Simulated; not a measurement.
**SnTeS: a closer look at a trial structure**

This session takes a relaxed cell of SnTeS and sets out to see whether it has a gap, which orbitals make up the states near it and how charge is shared, tighten the relaxation and test it by its phonons.

Computed with an electronic-structure code (DFT PBE, scalar-relativistic, plane waves, PAW, unless a step's input says otherwise).

1 further run of the same task is left out (it didn't finish).

### Step 1. The starting structure

The structure is trigonal, space group P3m1 (No. 156). Conventional cell: a = 3.896 Å, b = 3.896 Å, c = 30.348 Å, α = 90.00°, β = 90.00°, γ = 120.00°. Sn (site symmetry 3m) is surrounded by 3 S at 2.66 Å and 3 Te at 2.94 Å. Te (site symmetry 3m) is surrounded by 3 Sn at 2.94 Å. S (site symmetry 3m) has 3 Sn at 2.66 Å as nearest neighbours.

As a file:

```cif
data_structure
_symmetry_space_group_name_H-M 'P3m1'
_symmetry_Int_Tables_number 156
_cell_length_a 3.8960
_cell_length_b 3.8960
_cell_length_c 30.3476
_cell_angle_alpha 90.000
_cell_angle_beta 90.000
_cell_angle_gamma 120.000
_cell_volume 398.92
loop_
_atom_site_label
_atom_site_type_symbol
_atom_site_symmetry_multiplicity
_atom_site_Wyckoff_symbol
_atom_site_fract_x
_atom_site_fract_y
_atom_site_fract_z
_atom_site_occupancy
Sn1 Sn 1 a 0.00000 0.00000 0.28921 1
Te1 Te 1 b 0.33333 0.66667 0.35157 1
S1 S 1 c 0.66667 0.33333 0.24238 1
```

The cell was relaxed beforehand at this level, from a generated guess; it is a trial structure. At a tolerance of 0.05 Å it has layer group p3m1 (No. 69); it has 4.38 Å²/atom, an uncorrected energy of -0.15 eV/atom over the elements.

Only a and b are periodic; c spans vacuum, so the box's volume, pressure and space group aren't properties of the sheet.

### Step 2. Bands, states and charges

Input file input.yaml:

```yaml
crystal:
  lattice:
    - [3.8959568825, -3.3e-09, 0.0]
    - [-1.9479784384, 3.373997634, 0.0]
    - [0.0, 0.0, 30.34763464]
  atoms:
    - { symbol: Sn, position: [0.0, 0.0, 0.2892114113] }
    - { symbol: Te, position: [0.3333333333, 0.6666666667, 0.3515732443] }
    - { symbol: S, position: [0.6666666667, 0.3333333333, 0.2423813743] }
  periodic: [true, true, false]
basis:
  ecutwfc: 420
kpoints:
  mp_grid: { grid: [12, 12, 1] }
  band_path:
    path:
      - [0.0, 0.0, 0.0]
      - [0.5, 0.0, 0.0]
      - [0.33333333, 0.33333333, 0.0]
      - [0.0, 0.0, 0.0]
    npoints: 14
hamiltonian:
  xc: pbe
scf:
  occupations: { method: gaussian, width: 0.1 }
  n_extra_bands: 7
output:
  forces: true
  stress: true
  eigenvalues: true
  populations: true
  dos: { projected: true, de: 0.02, nscf_kmesh: { grid: [15, 15, 1] } }
  bader: true
  write_density: true
  write_potential: true
  elf: true
  volumetric_format: npy
```

On the command line:

```
> dft run input.yaml --threads 1 --pin off --max-ram 2048MiB --backend cpu --events-out ev --progress --plain --runs-dir out
```

What it wrote:

```text
Warning: RAYON_NUM_THREADS=1 ignored (pool sized by the plan → 1); use --threads N
scf.n_extra_bands = 7 over 18 filled bands (N_el = 36.0): the run solves 25 bands
Engine: dft, x86_64-unknown-linux-gnu
Pseudopotentials: kind: paw
Pseudopotential: Sn, paw, valence charge 14, recommended cutoff 420 eV (normal), Sn.paw
Pseudopotential: Te, paw, valence charge 16, recommended cutoff 420 eV (normal), Te.paw
Pseudopotential: S, paw, valence charge 6, recommended cutoff 420 eV (normal), S.paw
Functional definition: PBE
  parameter kappa = 0.804
  parameter beta = 0.06672455060314922
  exchange = pbe_x(kappa = kappa, mu = beta*pi^2/3)
  correlation = pbe_c(beta = beta)
Crystal: 3 atoms, lattice volume = 398.918 Å³
Basis set: ecut = 420 eV, 7865 PW (Γ), exchange–correlation on 54×54×432 points (8 copies of the dense FFT grid, shifted against one another)
Bands: 25, of which v1, the nominal top of the filled ones, is band 18 counted from 1 (17 counted from 0)
Symmetry: 6 space group operations
Space group: P3m1 (ITA 156), of the structure as read, at distance tolerance 7.4e-5 Å
k-points: 19 of 144 (time reversal used)
Non-local potential: Sn, projectors of the file, l = 0: 2, l = 1: 2, l = 2: 2, l = 3: 2
Non-local potential: Te, projectors of the file, l = 0: 2, l = 1: 2, l = 2: 2, l = 3: 2
Non-local potential: S, projectors of the file, l = 0: 2, l = 1: 2, l = 2: 2
PAW form: soft (Blöchl's): semilocal exchange-correlation on the pseudo side does not see the compensation charge
PAW one-centre angular grid: Sn, 590 points (default); XC on 64 Gauss nodes
PAW one-centre angular grid: Te, 590 points (default); XC on 64 Gauss nodes
PAW one-centre angular grid: S, 110 points (default); XC on 64 Gauss nodes
Initial density: superposition of atomic densities (neutral atoms: chi_scale 0, normalization atom), corrected by the library's trained network
Initial wavefunctions: pseudopotential atomic-orbital guess
Functional: x = pbe(κ = 0.804, μ = 0.2195149727645171), c = pbe(β = 0.06672455060314922)
SCF iter   1: F=—  HF=-13906.692546 eV  |F-HF|=—  |Δ(HF+E_count)|=         —  Δρ=2.43e-3  dr2=3.04e-1  ethr=1.77e-3  ⟨swp⟩=14.8  Hψ=3976  notcnv=0  defer=12
preconditioner: auto → LDOS  [metal: Δε(μ)=0.076 eV  Ē_g=9.825 eV  σ=0.100 eV  W_gap=0.40  n_scr=16 (ndim 8)  ℏωp=7.4 eV  f_vac=0.760  D(μ)=0.98/eV (n_scr^D=6)  β→1.0]
SCF iter   2: F=—  HF=-13906.684512 eV  |F-HF|=—  |Δ(HF+E_count)|=   8.03e-3  Δρ=1.81e-3  dr2=1.39e-1  ethr=8.46e-4  ⟨swp⟩=3.5  Hψ=784  notcnv=0  defer=50
SCF iter   3: F=—  HF=-13906.671728 eV  |F-HF|=—  |Δ(HF+E_count)|=   1.28e-2  Δρ=3.02e-4  dr2=1.18e-3  ethr=3.85e-4  ⟨swp⟩=2.2  Hψ=576  notcnv=0  defer=50
SCF iter   4: F=—  HF=-13906.671723 eV  |F-HF|=—  |Δ(HF+E_count)|=   5.50e-6  Δρ=1.46e-4  dr2=1.62e-4  ethr=3.28e-6  ⟨swp⟩=4.1  Hψ=995  notcnv=0  defer=50
SCF iter   5: F=—  HF=-13906.671692 eV  |F-HF|=—  |Δ(HF+E_count)|=   3.08e-5  Δρ=4.18e-5  dr2=1.35e-5  ethr=4.50e-7  ⟨swp⟩=3.1  Hψ=900  notcnv=0  defer=50
SCF iter   6: F=—  HF=-13906.671678 eV  |F-HF|=—  |Δ(HF+E_count)|=   1.37e-5  Δρ=1.38e-5  dr2=1.21e-6  ethr=3.75e-8  ⟨swp⟩=3.4  Hψ=884  notcnv=0  defer=50
SCF iter   7: F=-13906.671679 eV  HF=-13906.671679 eV  |F-HF|=1.36e-7  |Δ(HF+E_count)|=   7.15e-7  Δρ=3.45e-6  dr2=5.43e-8  ethr=2.78e-10  ⟨swp⟩=27.8  Hψ=5809  notcnv=0
SCF 1 converged in 7 iterations: F = -13906.671679 eV  dr2 = 5.43e-8
NSCF: frozen V_eff on 43 k-points
NSCF: frozen V_eff on 27 k-points
WARN: The output density's exchange-correlation potential varies sharply where the density is thin. Do not read a vacuum level from v_tot or v_xc, or from such a field of the output density. On a cell that repeats whose density bears no net charge and no dipole along the vacuum's axis use v_es (v_loc + v_h of the components); under efield.dipole_correction with no amplitude use v_es + v_field, which holds any external_charges[].barrier, or the levels of the report's work_function block, which leave it out; under a non-zero efield.amplitude the vacuum is tilted and has no level; on a cell that repeats and bears such a dipole with no correction it is tilted too, and efield.dipole_correction with no amplitude gives each side of its ramp a level where efield: is served; in a cell that repeats whose density bears a net charge (total_charge, or a fill off its count) it is curved and has none; of a slab under crystal.periodic whose density bears no net charge use v_es, which has a level on each side, short of where the two are joined; of another it falls or rises all the way out and has none; of a slab beside external_charges read slab_vacuum_level instead, which it has where they leave it neutral. The grid or the basis barely resolves most such structure, and the values can differ between equally converged runs; as a rule a tighter scf.convergence.dr2_threshold does not remove it. Where the density itself ripples (under the LDA too) a higher basis.ecutwfc lessens it. The files hold the spikes' plane waves up to the density's cutoff. Files: v_tot_of_output_density and the like, and their columns of v_z.tsv (output.write_potential); v_xc_of_output_density and the like, and their columns of v_comp_z.tsv (output.write_potential_components). Measured: with its Gaussian average of σ = 0.25 Å subtracted twice, the exchange-correlation potential is over 0.1 eV at 1 of the grid points where the equally averaged density (valence and model cores) is under 1e-3 e/Å³, and 0.116 eV at the most among them, at an averaged density of 7.9e-10 e/Å³. The input density's (outcome.potential() and, of a run that writes arrays, v_tot and v_xc) is over 0.1 eV, so measured, at 309 points of its own thin density, 0.159 eV at the most. See output.write_potential in the manual, Limitations
SCF converged after 7 iterations
Free energy (F): -13906.671679 eV
Harris-Foulkes:  -13906.671679 eV  (|F-HF|=1.36e-7)
Internal energy: -13906.666714 eV  (E = F + TS)
E sigma→0 (E₀):  -13906.669196 eV
Entropy (-TS):   -0.004965 eV (-1.655 meV/atom)
Fermi energy:    -5.219028 eV
--- Per-component energies (eV) ---
  E_band       = -855.509551
  E_kinetic    = 472.205041
  E_local      = -56102.881683  (includes V_loc(G=0)·N_el)
  E_nonlocal   = -312.751711
  E_hartree    = 28059.429303
  E_xc         = -601.564485
  E_vxc        = -284.723410  (∫ρ·V_xc dr)
  E_paw        = -9402.810041  (= ΣΔE_a)
  E_vpaw       = -746.199181  (= ΣTr[D̂ρ^β])
  E_aug_tail   = -0.000192  (compensation charges beyond the density's cutoff)
  E_ewald      = 23981.707055
  E_smearing   = -0.004965  (= −TS)
  E_closure    = -0.000000  (closes the sum)
  Σ components = -13906.671679   (vs F -13906.671679, Δ=0.00e0)
--- Forces (eV/Å), atoms counted from 1 ---
  atom   1  Sn    -0.00000000    -0.00000000     0.00081578
  atom   2  Te     0.00000000     0.00000000    -0.00109025
  atom   3  S      0.00000000     0.00000000     0.00029650
  max |Σ_I F_I| component: 2.20e-5 eV/Å
--- 2D stress c σ (N/m, compression-positive) ---
       -0.000533      -0.000000      -0.000000
       -0.000000      -0.000533      -0.000000
        0.000000       0.000000       0.000000
  P = ½ c Tr σ = -0.0005 N/m
--- Band table (eV; the first three rows and the last of 19) ---
  k-point 0: bands = ["-41.6340", "-41.6340", "-41.6145", "-41.6145", "-41.6083", "-27.0348", "-27.0348", "-27.0083", "-26.9970", "-26.9970", "-18.8260", "-16.8915", "-11.3405", "-7.1343", "-7.0885", "-7.0885", "-5.0020", "-5.0020", "-4.7653", "-2.2944 (-2.2944°)", "-1.5768 (-1.5768°)", "-1.5768 (-1.5768°)", "-0.7544 (-0.7592°)", "-0.0552", "0.2689"]
  k-point 1: bands = ["-41.6340", "-41.6336", "-41.6146", "-41.6145", "-41.6081", "-27.0367", "-27.0326", "-27.0067", "-26.9984", "-26.9969", "-18.7658", "-16.8329", "-11.3500", "-7.4933", "-7.1873", "-7.1025", "-5.6234", "-5.0841", "-4.4068", "-2.0497 (-2.0497°)", "-1.5857 (-1.5857°)", "-1.4246 (-1.4245°)", "-0.5842 (-0.5910°)", "0.0466", "0.3725"]
  k-point 2: bands = ["-41.6340", "-41.6326", "-41.6150", "-41.6146", "-41.6075", "-27.0426", "-27.0272", "-27.0041", "-26.9999", "-26.9961", "-18.5918", "-16.6646", "-11.4193", "-8.2597", "-7.4367", "-7.0577", "-6.6049", "-5.2850", "-4.0999", "-2.2282", "-1.0783 (-1.0783°)", "-1.0024 (-1.0024°)", "-0.2519 (-0.2589°)", "0.2737", "0.6671"]
  k-point 18: bands = ["-41.6309", "-41.6305", "-41.6159", "-41.6158", "-41.6049", "-27.0487", "-27.0377", "-26.9973", "-26.9963", "-26.9833", "-17.4718", "-15.5034", "-12.9088", "-9.6174", "-9.1907", "-9.0850", "-6.9992", "-6.5683", "-4.5697", "-1.3889", "-0.7682", "-0.2199", "2.0705 (2.0705°)", "2.1185", "2.6983"]
  ° read free of the cell's end (the report's vacuum.weakly_bound_levels)
--- Löwdin populations: 3 sites ---
  site symbol       q [e]
     0     Sn     13.4710
     1     Te     16.0749
     2      S      6.3183
  spilling = 0.003772 (of n_electrons = 36.000000)
--- Bader charges: 3 sites ---
  site symbol  charge [e]  shift [e]
     0     Sn      1.1463     0.0010
     1     Te     -0.3996     0.0000
     2      S     -0.7467     0.0010
  estimated error of the sums over rays = 4.9e-4 e
```

Run time: 1.7 min. Hardware: 1 thread of Intel Xeon Platinum 8488C (Sapphire Rapids), shared host; peak memory 0.72 GiB.

By site:

```
atom  Löwdin electrons  Bader charge (e)  Bader volume (Å³)
 Sn1             13.47             +1.15               18.6
 Te2             16.07             -0.40               40.9
  S3              6.32             -0.75               31.9
```

From bands.tsv, the levels nearest the Fermi level at the path's corners, in eV from the Fermi level:

```tsv
point	band 15	band 16	band 17	band 18	band 19	band 20	band 21	band 22
Γ	-1.87	-1.87	0.22	0.22	0.45	2.92	3.64	3.64
M	-3.03	-2.95	-1.47	-0.70	-0.24	3.23	4.12	4.58
K	-3.97	-3.87	-1.78	-1.35	0.65	3.83	4.45	5.00
Γ	-1.87	-1.87	0.22	0.22	0.45	2.92	3.64	3.64
```

States per cell in windows of 1 eV, from dos.tsv and pdos.tsv (zero at the Fermi level):

```csv
from,to,total,Sn 5s,Sn 5p,Te 5p,S 3p
-7,-6,0.94,0.40,0.00,0.13,0.17
-6,-5,0.00,0.00,0.00,0.00,0.00
-5,-4,1.45,0.00,0.47,0.40,0.49
-4,-3,2.19,0.02,0.56,0.49,1.03
-3,-2,1.96,0.01,0.35,0.44,1.09
-2,-1,3.08,0.03,0.09,1.67,1.22
-1,0,1.33,0.05,0.08,0.92,0.24
0,1,1.57,0.42,0.07,0.58,0.44
1,2,0.43,0.13,0.03,0.12,0.13
2,3,0.02,0.00,0.01,0.00,0.00
3,4,2.45,0.02,1.35,0.35,0.25
4,5,4.04,0.01,1.74,0.54,0.49
```

The solved bands begin to run out at 5.5 eV, so nothing above is shown.

A further 25 or so states lie below the table's range.

Density in a lattice plane of the grid's cell (edges 3.90 and 30.35 Å, at 0.000 of the third edge), which holds Sn.

Values in e/Å³, 12 rows by 6 columns:
```
0.00 0.00 0.00 0.00 0.00 0.00
0.00 0.00 0.00 0.00 0.00 0.00
0.00 0.00 0.00 0.00 0.00 0.00
0.00 0.00 0.00 0.00 0.00 0.00
0.00 0.00 0.00 0.00 0.00 0.00
0.00 0.00 0.00 0.00 0.00 0.00
0.00 0.00 0.01 0.01 0.01 0.00
0.18 0.18 0.24 0.30 0.24 0.18
0.21 0.17 0.22 0.30 0.22 0.17
0.00 0.00 0.00 0.00 0.00 0.00
0.00 0.00 0.00 0.00 0.00 0.00
0.00 0.00 0.00 0.00 0.00 0.00
```
Columns run along the first of these edges and rows up along the second, over one cell in 6 and 12 even steps from the bottom left corner. Atoms in the plane (fractional): Sn at (0.00, 0.29).

ELF in the same plane.

Ten even steps from ' ' (0.00) to '@' (0.69):
```
            
            
            
            
            
            
            
            
            
            
            
    ++%%++  
..--%%%%%%--
  ----::----
----%%@@%%--
    --**--  
            
            
            
            
```
Columns run along the first of these edges and rows up along the second, over one cell in 6 and 20 even steps from the bottom left corner. Atoms in the plane (fractional): Sn at (0.00, 0.29).

Both are smooth fields of the valence electrons: close to the nuclei they are not physical.

Outside the cores ELF peaks at 0.93 beside S, off the lines to its neighbours, 1.0 Å from S; 0.87 on the S–Sn line, 0.9 Å from S; 0.80 beside Te, off the lines to its neighbours, 1.5 Å from Te.

(Continued in part 2 of 2.)
